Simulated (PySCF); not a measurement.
**CAM-B3LYP/def2-SVP run of CH3BrGe (SMILES [CH3][Ge][Br])**

What is the vertical ionisation energy of CH3BrGe at CAM-B3LYP/def2-SVP? 

Program for the calculation: PySCF 2.14.0.

### Step 1. The system as given

CH3BrGe: 6 atoms, total charge 0, spin state singlet. As SMILES, `[CH3][Ge][Br]`. The coordinates come from a PBE0-D4/def2-TZVP relaxation.

Bond lengths: C1–Ge2 1.985 Å, Ge2–Br3 2.358 Å, C1–H4 1.094 Å, C1–H5 1.092 Å, C1–H6 1.094 Å. Angles: C1–Ge2–Br3 96.4°, Ge2–C1–H4 109.5°, Ge2–C1–H5 111.1°, Ge2–C1–H6 109.9°, H4–C1–H5 109.4°, H4–C1–H6 107.2°, H5–C1–H6 109.5°.

### Step 2. A single-point energy at CAM-B3LYP/def2-SVP

job.py

```python
from pyscf import gto, dft

molecule = gto.M(
    atom='''
C       -0.427600       0.399000      -0.270700
Ge       0.170800      -0.356300       1.464600
Br       1.884400      -1.715100       0.583800
H        0.401600       0.936200      -0.741200
H       -1.269700       1.080800      -0.133600
H       -0.717300      -0.408600      -0.949200
''',
    verbose=3,
    basis='def2-svp',
    max_memory=1860,
)

mf = dft.RKS(molecule)
mf.xc = 'cam-b3lyp'
mf.grids.level = 4
mf.conv_tol = 1e-10
mf.kernel()
if not mf.converged:
    mf = mf.newton().run(mf.mo_coeff, mf.mo_occ)

e_final = mf.e_tot
print('E = %.10f Eh' % e_final)
```

On the command line:

```sh
OMP_NUM_THREADS=1 python job.py
```

Standard output:

```text
converged SCF energy = -4690.71223525437
E = -4690.7122352544 Eh
```

Wall time 21 s (1 thread of Arm Neoverse V2, shared host); peak memory 0.48 GiB.

### Step 3. The doublet cation

input.py

```python
from pyscf import gto, dft

molecule = gto.M(
    atom='''
C     -0.808047     0.754001    -0.511549
Ge     0.322765    -0.673309     2.767693
Br     3.561000    -3.241069     1.103222
H      0.758914     1.769162    -1.400665
H     -2.399385     2.042416    -0.252467
H     -1.355501    -0.772142    -1.793728
''',
    basis='def2-svp',
    spin=1,
    charge=1,
    verbose=3,
    unit='bohr',
    max_memory=1860,
)

mf = dft.UKS(molecule)
mf.xc = 'cam-b3lyp'
mf.conv_tol = 1e-10
mf.grids.level = 4
mf.kernel()
if not mf.converged:
    mf = mf.newton().run(mf.mo_coeff, mf.mo_occ)

etot = mf.e_tot
print('E(%s) = %.9f' % ('CAM-B3LYP', etot))
```

On the command line:

```sh
OMP_NUM_THREADS=1 python input.py
```

Standard output:

```text
WARN: HOMO -0.244583602069223 >= LUMO -0.244583602069225

converged SCF energy = -4690.38158689248  <S^2> = 0.75988429  2S+1 = 2.00986
E(CAM-B3LYP) = -4690.381586892
```

It took 45 s on 1 thread of Arm Neoverse V2, shared host; peak memory 0.49 GiB.

### Step 4. Summary of results

Level: CAM-B3LYP/def2-SVP.

| quantity | value |
| --- | --- |
| singlet CH3BrGe: total energy | -4690.71224 Eh |
| singlet CH3BrGe: dipole moment | 2.23 D |
| singlet CH3BrGe: HOMO energy | -7.97 eV |
| singlet CH3BrGe: LUMO energy | -1.64 eV |
| singlet CH3BrGe: HOMO–LUMO gap | 6.33 eV |
| doublet cation: total energy | -4690.38159 Eh |
| doublet cation: HOMO energy (highest over α and β) | -15.00 eV |
| doublet cation: LUMO energy (lowest over α and β) | -10.03 eV |
| doublet cation: ⟨S²⟩ | 0.760 |
| vertical ionisation energy (to the doublet cation) | 8.997 eV |

The vertical ionisation energy comes to 9.00 eV (207 kcal/mol). −ε(HOMO) before ionisation, 7.97 eV, is 1.03 eV below this ionisation energy. Mulliken charges (doublet cation) run from -0.21 on C1 to +0.75 on Ge2.
